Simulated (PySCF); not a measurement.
# CH₅ClF₂Si₂: core binding energies at several levels of theory, part 3 of 4

PySCF 2.14.0. Atoms count from 0. The steps go on from the part before.

## Step 7: Core-electron binding energies: HF, X2C

Job settings and geometry (Å):

```
{"job": {"kind": "xps", "xc": "HF"}, "charge": 0, "multiplicity": 1}
F      0.252012    -1.790957     0.634491
C      0.063514    -0.703966    -0.194390
F      0.037669    -1.177729    -1.481750
Si    -1.657786     0.070315     0.196473
Si     1.629906     0.381268     0.023183
Cl     1.334832     2.126137    -1.039624
H     -1.601501     0.652984     1.568308
H     -2.665155    -1.024542     0.129246
H     -1.951818     1.130054    -0.806558
H      2.803486    -0.352223    -0.517345
H      1.792077     0.714417     1.462980
```

With the program's defaults for keys left out, this is: delta-SCF UKS HF, pcX-2 on the ionised atom, pcseg-1 elsewhere, spin-free X2C.

Log:

```text
ground state, core basis on atom 0 (F), 152 functions
  cycle   1  E = -1279.35215924  |g| = 7.74e-01
  cycle   2  E = -1279.46520853  |g| = 4.96e-01
  cycle   3  E = -1279.50947932  |g| = 6.54e-02
  cycle   4  E = -1279.51136443  |g| = 2.10e-02
  cycle   5  E = -1279.51152574  |g| = 4.22e-03
  cycle   6  E = -1279.51153576  |g| = 1.20e-03
  cycle   7  E = -1279.51153655  |g| = 3.68e-04
  E(ground) = -1279.51153655 Eh
hole in F 1s of atom 0
  cycle   1  E = -1253.16929173  |g| = 2.56e+00
  cycle   2  E = -1253.83883150  |g| = 1.19e+00
  cycle   3  E = -1254.07214298  |g| = 9.08e-02
  cycle   4  E = -1254.07432077  |g| = 2.74e-02
  cycle   5  E = -1254.07462279  |g| = 1.27e-02
  cycle   6  E = -1254.07472845  |g| = 3.95e-03
  cycle   7  E = -1254.07474217  |g| = 1.37e-03
  cycle   8  E = -1254.07474428  |g| = 5.86e-04
  cycle   9  E = -1254.07474490  |g| = 2.17e-04
  E(ion) = -1254.07474490 Eh   <S^2> = 0.7622   hole on atom = 1.000   binding energy = 692.170 eV
ground state, core basis on atom 1 (C), 152 functions
  cycle   1  E = -1279.47034064  |g| = 6.46e-02
  cycle   2  E = -1279.47078414  |g| = 3.74e-02
  cycle   3  E = -1279.47099876  |g| = 4.15e-03
  cycle   4  E = -1279.47100320  |g| = 6.63e-04
  cycle   5  E = -1279.47100347  |g| = 2.41e-04
  E(ground) = -1279.47100347 Eh
hole in C 1s of atom 1
  cycle   1  E = -1268.07578573  |g| = 1.49e+00
  cycle   2  E = -1268.36426641  |g| = 9.33e-01
  cycle   3  E = -1268.62992295  |g| = 1.85e-01
  cycle   4  E = -1268.64185682  |g| = 5.12e-02
  cycle   5  E = -1268.64317757  |g| = 1.95e-02
  cycle   6  E = -1268.64383180  |g| = 1.28e-02
  cycle   7  E = -1268.64436223  |g| = 6.30e-03
  cycle   8  E = -1268.64450300  |g| = 2.75e-03
  cycle   9  E = -1268.64452034  |g| = 1.55e-03
  cycle  10  E = -1268.64452518  |g| = 6.38e-04
  cycle  11  E = -1268.64452598  |g| = 1.85e-04
  E(ion) = -1268.64452598 Eh   <S^2> = 0.8083   hole on atom = 1.000   binding energy = 294.603 eV
ground state, core basis on atom 3 (Si), 163 functions
  cycle   1  E = -1279.52426201  |g| = 7.37e-02
  cycle   2  E = -1279.52448823  |g| = 9.77e-03
  cycle   3  E = -1279.52450638  |g| = 3.77e-03
  cycle   4  E = -1279.52451001  |g| = 9.54e-04
  cycle   5  E = -1279.52451037  |g| = 3.63e-04
  E(ground) = -1279.52451037 Eh
hole in Si 1s of atom 3
  cycle   1  E = -1210.56022779  |g| = 4.32e+00
  cycle   2  E = -1211.51680785  |g| = 9.99e-01
  cycle   3  E = -1211.60726967  |g| = 7.90e-02
  cycle   4  E = -1211.60875405  |g| = 2.27e-02
  cycle   5  E = -1211.60895853  |g| = 7.36e-03
  cycle   6  E = -1211.60901138  |g| = 3.26e-03
  cycle   7  E = -1211.60903145  |g| = 1.86e-03
  cycle   8  E = -1211.60904094  |g| = 9.41e-04
  cycle   9  E = -1211.60904380  |g| = 3.98e-04
  E(ion) = -1211.60904380 Eh   <S^2> = 0.7553   hole on atom = 1.000   binding energy = 1848.074 eV
hole in Si 2p of atom 3
  cycle   1  E = -1275.27110081  |g| = 1.20e+00
  cycle   2  E = -1275.56357289  |g| = 3.86e-01
  cycle   3  E = -1275.58703838  |g| = 3.47e-02
  cycle   4  E = -1275.58764740  |g| = 1.82e-02
  cycle   5  E = -1275.58783868  |g| = 7.15e-03
  cycle   6  E = -1275.58792743  |g| = 3.58e-03
  cycle   7  E = -1275.58795936  |g| = 1.74e-03
  cycle   8  E = -1275.58796800  |g| = 7.80e-04
  cycle   9  E = -1275.58796963  |g| = 2.73e-04
  E(ion) = -1275.58796963 Eh   <S^2> = 0.7611   hole on atom = 1.002   binding energy = 107.119 eV
  2p3/2 = 106.923 eV   2p1/2 = 107.517 eV
ground state, core basis on atom 4 (Si), 163 functions
  cycle   1  E = -1279.52824446  |g| = 7.43e-02
  cycle   2  E = -1279.52851767  |g| = 8.03e-03
  cycle   3  E = -1279.52853404  |g| = 2.36e-03
  cycle   4  E = -1279.52853608  |g| = 8.48e-04
  cycle   5  E = -1279.52853646  |g| = 2.77e-04
  E(ground) = -1279.52853646 Eh
hole in Si 1s of atom 4
  cycle   1  E = -1210.52178807  |g| = 4.32e+00
  cycle   2  E = -1211.44641398  |g| = 1.03e+00
  cycle   3  E = -1211.56688627  |g| = 1.28e-01
  cycle   4  E = -1211.57347938  |g| = 3.98e-02
  cycle   5  E = -1211.57430102  |g| = 8.59e-03
  cycle   6  E = -1211.57437187  |g| = 4.37e-03
  cycle   7  E = -1211.57439830  |g| = 1.96e-03
  cycle   8  E = -1211.57440894  |g| = 9.26e-04
  cycle   9  E = -1211.57441191  |g| = 3.65e-04
  E(ion) = -1211.57441191 Eh   <S^2> = 0.7552   hole on atom = 1.000   binding energy = 1849.126 eV
hole in Si 2p of atom 4
  cycle   1  E = -1275.23535024  |g| = 1.21e+00
  cycle   2  E = -1275.50961598  |g| = 4.33e-01
  cycle   3  E = -1275.55511562  |g| = 5.60e-02
  cycle   4  E = -1275.55681716  |g| = 2.14e-02
  cycle   5  E = -1275.55717022  |g| = 8.33e-03
  cycle   6  E = -1275.55726998  |g| = 4.80e-03
  cycle   7  E = -1275.55732309  |g| = 2.20e-03
  cycle   8  E = -1275.55733882  |g| = 8.51e-04
  cycle   9  E = -1275.55734111  |g| = 2.37e-04
  E(ion) = -1275.55734111 Eh   <S^2> = 0.7628   hole on atom = 1.002   binding energy = 108.062 eV
  2p3/2 = 107.842 eV   2p1/2 = 108.436 eV
ground state, core basis on atom 5 (Cl), 163 functions
  cycle   1  E = -1279.64235871  |g| = 1.15e-01
  cycle   2  E = -1279.64256770  |g| = 9.34e-03
  cycle   3  E = -1279.64257771  |g| = 2.27e-03
  cycle   4  E = -1279.64257899  |g| = 6.56e-04
  cycle   5  E = -1279.64257926  |g| = 2.31e-04
  E(ground) = -1279.64257926 Eh
hole in Cl 1s of atom 5
  cycle   1  E = -1174.42350990  |g| = 5.42e+00
  cycle   2  E = -1175.52800962  |g| = 1.14e+00
  cycle   3  E = -1175.63943123  |g| = 1.01e-01
  cycle   4  E = -1175.64121636  |g| = 1.41e-02
  cycle   5  E = -1175.64129275  |g| = 4.89e-03
  cycle   6  E = -1175.64130686  |g| = 1.90e-03
  cycle   7  E = -1175.64131025  |g| = 6.39e-04
  cycle   8  E = -1175.64131077  |g| = 1.99e-04
  E(ion) = -1175.64131077 Eh   <S^2> = 0.7526   hole on atom = 1.000   binding energy = 2830.019 eV
hole in Cl 2p of atom 5
  cycle   1  E = -1271.60431759  |g| = 1.63e+00
  cycle   2  E = -1272.00966886  |g| = 5.51e-01
  cycle   3  E = -1272.05395157  |g| = 2.88e-02
  cycle   4  E = -1272.05442897  |g| = 1.10e-02
  cycle   5  E = -1272.05451976  |g| = 5.54e-03
  cycle   6  E = -1272.05455045  |g| = 2.17e-03
  cycle   7  E = -1272.05455692  |g| = 7.38e-04
  cycle   8  E = -1272.05455766  |g| = 2.92e-04
  E(ion) = -1272.05455766 Eh   <S^2> = 0.7581   hole on atom = 1.001   binding energy = 206.481 eV
  2p3/2 = 205.927 eV   2p1/2 = 207.532 eV
```

Run time: 45 s. Hardware: 1 thread of Arm Neoverse V2, shared host; peak memory 0.55 GiB.

The holes in one table. −ε is the ground-state orbital energy:

```tsv
hole	stands for	environment	ΔSCF (eV; 2p as the shell's mean)	−ε (eV)	⟨S²⟩
F1s on F0	F0, F2	fluorine of a CF2 group	692.17	716.8	0.762
C1s on C1	C1	fully substituted sp3 carbon bonded to 2 F and 2 Si	294.60	310.1	0.808
Si1s on Si3	Si3	silicon bonded to C, 3 H	1848.07	1876.6	0.755
Si2p on Si3	Si3	silicon bonded to C, 3 H	107.12	115.7	0.761
Si1s on Si4	Si4	silicon bonded to C, Cl, 2 H	1849.13	1877.8	0.755
Si2p on Si4	Si4	silicon bonded to C, Cl, 2 H	108.04	116.8	0.763
Cl1s on Cl5	Cl5	chlorine bonded to Si	2830.02	2863.2	0.753
Cl2p on Cl5	Cl5	chlorine bonded to Si	206.46	218.7	0.758
```

Each hole run stands for the others of its class of like atoms.

With the spin-orbit splitting: Si3 2p3/2 106.92, 2p1/2 107.52 eV; Si4 2p3/2 107.84, 2p1/2 108.44 eV; Cl5 2p3/2 205.93, 2p1/2 207.53 eV. The table gives each 2p level as the mean over the whole 2p shell (two parts 2p3/2, one part 2p1/2), which differs a little from the single hole in the log.

## Step 8: Core-electron binding energies: SCAN, X2C

Same as in step 7 but for these lines:

```diff
@@ -1,2 +1,2 @@
-{"job": {"kind": "xps", "xc": "HF"}, "charge": 0, "multiplicity": 1}
+{"job": {"kind": "xps", "basis": "pcX-1"}, "charge": 0, "multiplicity": 1}
 F      0.252012    -1.790957     0.634491
```

Method: delta-SCF UKS SCAN, pcX-1 on the ionised atom, pcseg-1 elsewhere, spin-free X2C.

Log:

```text
ground state, core basis on atom 0 (F), 131 functions
  cycle   1  E = -1282.36791015  |g| = 6.55e-01
  cycle   2  E = -1282.21788314  |g| = 1.17e+00
  cycle   3  E = -1282.43646705  |g| = 8.54e-02
  cycle   4  E = -1282.43772482  |g| = 3.88e-02
  cycle   5  E = -1282.43813223  |g| = 1.07e-02
  cycle   6  E = -1282.43814883  |g| = 5.54e-03
  cycle   7  E = -1282.43815231  |g| = 7.54e-04
  cycle   8  E = -1282.43815336  |g| = 2.37e-04
  E(ground) = -1282.50279531 Eh
hole in F 1s of atom 0
  cycle   1  E = -1256.06941905  |g| = 2.57e+00
  cycle   2  E = -1255.22101185  |g| = 2.43e+00
  cycle   3  E = -1256.59527691  |g| = 7.92e-01
  cycle   4  E = -1256.85771082  |g| = 4.88e-01
  cycle   5  E = -1256.94991224  |g| = 1.65e-01
  cycle   6  E = -1256.95862995  |g| = 5.61e-02
  cycle   7  E = -1256.95985490  |g| = 1.15e-02
  cycle   8  E = -1256.95992727  |g| = 2.31e-03
  cycle   9  E = -1256.95993053  |g| = 4.69e-04
  E(ion) = -1257.03013137 Eh   <S^2> = 0.7570   hole on atom = 1.000   binding energy = 693.146 eV
ground state, core basis on atom 1 (C), 131 functions
  cycle   1  E = -1282.43777279  |g| = 4.46e-02
  cycle   2  E = -1282.43731283  |g| = 6.26e-02
  cycle   3  E = -1282.43811117  |g| = 9.98e-03
  cycle   4  E = -1282.43812615  |g| = 5.61e-03
  cycle   5  E = -1282.43812925  |g| = 6.73e-04
  cycle   6  E = -1282.43812942  |g| = 2.33e-04
  E(ground) = -1282.50057805 Eh
hole in C 1s of atom 1
  cycle   1  E = -1271.03926904  |g| = 1.50e+00
  cycle   2  E = -1262.88442909  |g| = 3.49e+00
  cycle   3  E = -1270.87110631  |g| = 1.22e+00
  cycle   4  E = -1271.47691741  |g| = 6.00e-01
  cycle   5  E = -1271.58882637  |g| = 2.62e-01
  cycle   6  E = -1271.61037554  |g| = 1.11e-01
  cycle   7  E = -1271.61500327  |g| = 3.07e-02
  cycle   8  E = -1271.61532635  |g| = 1.01e-02
  cycle   9  E = -1271.61539717  |g| = 3.13e-03
  cycle  10  E = -1271.61540617  |g| = 1.40e-03
  cycle  11  E = -1271.61540768  |g| = 4.40e-04
  E(ion) = -1271.67890441 Eh   <S^2> = 0.7743   hole on atom = 1.000   binding energy = 294.473 eV
ground state, core basis on atom 3 (Si), 143 functions
  cycle   1  E = -1282.53660752  |g| = 1.83e-01
  cycle   2  E = -1282.53622403  |g| = 6.05e-02
  cycle   3  E = -1282.53588415  |g| = 6.85e-02
  cycle   4  E = -1282.53704898  |g| = 1.08e-02
  cycle   5  E = -1282.53706205  |g| = 4.07e-03
  cycle   6  E = -1282.53706532  |g| = 1.64e-04
  E(ground) = -1282.55743704 Eh
hole in Si 1s of atom 3
  cycle   1  E = -1213.59421130  |g| = 4.35e+00
  cycle   2  E = -1213.77086931  |g| = 2.07e+00
  cycle   3  E = -1214.36429111  |g| = 7.34e-01
  cycle   4  E = -1214.60315373  |g| = 3.65e-01
  cycle   5  E = -1214.64309168  |g| = 1.30e-01
  cycle   6  E = -1214.64970264  |g| = 2.68e-02
  cycle   7  E = -1214.64992789  |g| = 1.63e-02
  cycle   8  E = -1214.65007072  |g| = 2.87e-03
  cycle   9  E = -1214.65007492  |g| = 1.62e-03
  cycle  10  E = -1214.65007488  |g| = 5.20e-04
  cycle  11  E = -1214.65007678  |g| = 2.26e-04
  E(ion) = -1214.67920698 Eh   <S^2> = 0.7525   hole on atom = 1.000   binding energy = 1847.061 eV
hole in Si 2p of atom 3
  cycle   1  E = -1278.24842283  |g| = 1.23e+00
  cycle   2  E = -1278.14718137  |g| = 1.06e+00
  cycle   3  E = -1278.52733374  |g| = 3.00e-01
  cycle   4  E = -1278.56272887  |g| = 1.32e-01
  cycle   5  E = -1278.56744187  |g| = 4.12e-02
  cycle   6  E = -1278.56828593  |g| = 1.15e-02
  cycle   7  E = -1278.56835197  |g| = 3.27e-03
  cycle   8  E = -1278.56835745  |g| = 1.15e-03
  cycle   9  E = -1278.56835905  |g| = 6.17e-04
  cycle  10  E = -1278.56835875  |g| = 4.12e-04
  E(ion) = -1278.60038454 Eh   <S^2> = 0.7529   hole on atom = 1.002   binding energy = 107.677 eV
  2p3/2 = 107.453 eV   2p1/2 = 108.073 eV
ground state, core basis on atom 4 (Si), 143 functions
  cycle   1  E = -1282.53666201  |g| = 1.83e-01
  cycle   2  E = -1282.53686779  |g| = 3.65e-02
  cycle   3  E = -1282.53700046  |g| = 2.38e-02
  cycle   4  E = -1282.53714998  |g| = 1.07e-02
  cycle   5  E = -1282.53716640  |g| = 2.05e-03
  cycle   6  E = -1282.53716765  |g| = 3.62e-04
  E(ground) = -1282.55748750 Eh
hole in Si 1s of atom 4
  cycle   1  E = -1213.55381727  |g| = 4.35e+00
  cycle   2  E = -1213.39245904  |g| = 2.24e+00
  cycle   3  E = -1213.99697899  |g| = 9.98e-01
  cycle   4  E = -1214.54799242  |g| = 3.80e-01
  cycle   5  E = -1214.60467448  |g| = 1.64e-01
  cycle   6  E = -1214.61435621  |g| = 5.05e-02
  cycle   7  E = -1214.61540687  |g| = 1.49e-02
  cycle   8  E = -1214.61553227  |g| = 5.29e-03
  cycle   9  E = -1214.61554175  |g| = 2.42e-03
  cycle  10  E = -1214.61554267  |g| = 7.15e-04
  cycle  11  E = -1214.61554330  |g| = 3.04e-04
  E(ion) = -1214.64267985 Eh   <S^2> = 0.7525   hole on atom = 1.000   binding energy = 1848.056 eV
hole in Si 2p of atom 4
  cycle   1  E = -1278.21000578  |g| = 1.23e+00
  cycle   2  E = -1277.88953921  |g| = 1.25e+00
  cycle   3  E = -1278.43754837  |g| = 4.10e-01
  cycle   4  E = -1278.53004885  |g| = 1.24e-01
  cycle   5  E = -1278.53410815  |g| = 6.97e-02
  cycle   6  E = -1278.53617787  |g| = 1.36e-02
  cycle   7  E = -1278.53627428  |g| = 4.26e-03
  cycle   8  E = -1278.53627868  |g| = 2.46e-03
  cycle   9  E = -1278.53628256  |g| = 6.24e-04
  cycle  10  E = -1278.53628199  |g| = 2.13e-04
  E(ion) = -1278.56606899 Eh   <S^2> = 0.7520   hole on atom = 1.002   binding energy = 108.612 eV
  2p3/2 = 108.345 eV   2p1/2 = 108.969 eV
ground state, core basis on atom 5 (Cl), 143 functions
  cycle   1  E = -1282.62138354  |g| = 3.14e-01
  cycle   2  E = -1282.62132357  |g| = 5.01e-02
  cycle   3  E = -1282.62096812  |g| = 6.34e-02
  cycle   4  E = -1282.62201543  |g| = 9.13e-03
  cycle   5  E = -1282.62202191  |g| = 4.72e-03
  cycle   6  E = -1282.62202754  |g| = 6.68e-04
  cycle   7  E = -1282.62202744  |g| = 1.54e-04
  E(ground) = -1282.66879905 Eh
hole in Cl 1s of atom 5
  cycle   1  E = -1177.40735515  |g| = 5.47e+00
  cycle   2  E = -1177.94625587  |g| = 2.10e+00
  cycle   3  E = -1178.38902051  |g| = 7.79e-01
  cycle   4  E = -1178.58579090  |g| = 4.19e-01
  cycle   5  E = -1178.64213942  |g| = 1.60e-01
  cycle   6  E = -1178.64989648  |g| = 4.65e-02
  cycle   7  E = -1178.65059923  |g| = 2.15e-02
  cycle   8  E = -1178.65079671  |g| = 4.35e-03
  cycle   9  E = -1178.65080450  |g| = 2.29e-03
  cycle  10  E = -1178.65080638  |g| = 4.53e-04
  E(ion) = -1178.70579653 Eh   <S^2> = 0.7521   hole on atom = 1.000   binding energy = 2828.977 eV
hole in Cl 2p of atom 5
  cycle   1  E = -1274.54225508  |g| = 1.70e+00
  cycle   2  E = -1274.60357788  |g| = 1.19e+00
  cycle   3  E = -1274.95324519  |g| = 3.30e-01
  cycle   4  E = -1274.99101319  |g| = 1.91e-01
  cycle   5  E = -1275.00223820  |g| = 5.76e-02
  cycle   6  E = -1275.00344477  |g| = 1.89e-02
  cycle   7  E = -1275.00359098  |g| = 3.45e-03
  cycle   8  E = -1275.00359635  |g| = 2.10e-03
  cycle   9  E = -1275.00359835  |g| = 4.67e-04
  E(ion) = -1275.05929079 Eh   <S^2> = 0.7515   hole on atom = 1.001   binding energy = 207.065 eV
  2p3/2 = 206.470 eV   2p1/2 = 208.112 eV
```

Run time: 37 s. Hardware: 1 thread of Arm Neoverse V2, shared host; peak memory 0.55 GiB.

The holes in one table. −ε is the ground-state orbital energy:

```tsv
hole	stands for	environment	ΔSCF (eV; 2p as the shell's mean)	−ε (eV)	⟨S²⟩
F1s on F0	F0, F2	fluorine of a CF2 group	693.15	667.0	0.757
C1s on C1	C1	fully substituted sp3 carbon bonded to 2 F and 2 Si	294.47	277.8	0.774
Si1s on Si3	Si3	silicon bonded to C, 3 H	1847.06	1793.8	0.753
Si2p on Si3	Si3	silicon bonded to C, 3 H	107.66	96.8	0.753
Si1s on Si4	Si4	silicon bonded to C, Cl, 2 H	1848.06	1794.9	0.753
Si2p on Si4	Si4	silicon bonded to C, Cl, 2 H	108.55	97.8	0.752
Cl1s on Cl5	Cl5	chlorine bonded to Si	2828.98	2764.1	0.752
Cl2p on Cl5	Cl5	chlorine bonded to Si	207.02	193.9	0.751
```

Each hole run stands for the others of its class of like atoms.

With the spin-orbit splitting: Si3 2p3/2 107.45, 2p1/2 108.07 eV; Si4 2p3/2 108.34, 2p1/2 108.97 eV; Cl5 2p3/2 206.47, 2p1/2 208.11 eV. The table gives each 2p level as the mean over the whole 2p shell (two parts 2p3/2, one part 2p1/2), which differs a little from the single hole in the log.

(Continued in part 4 of 4.)
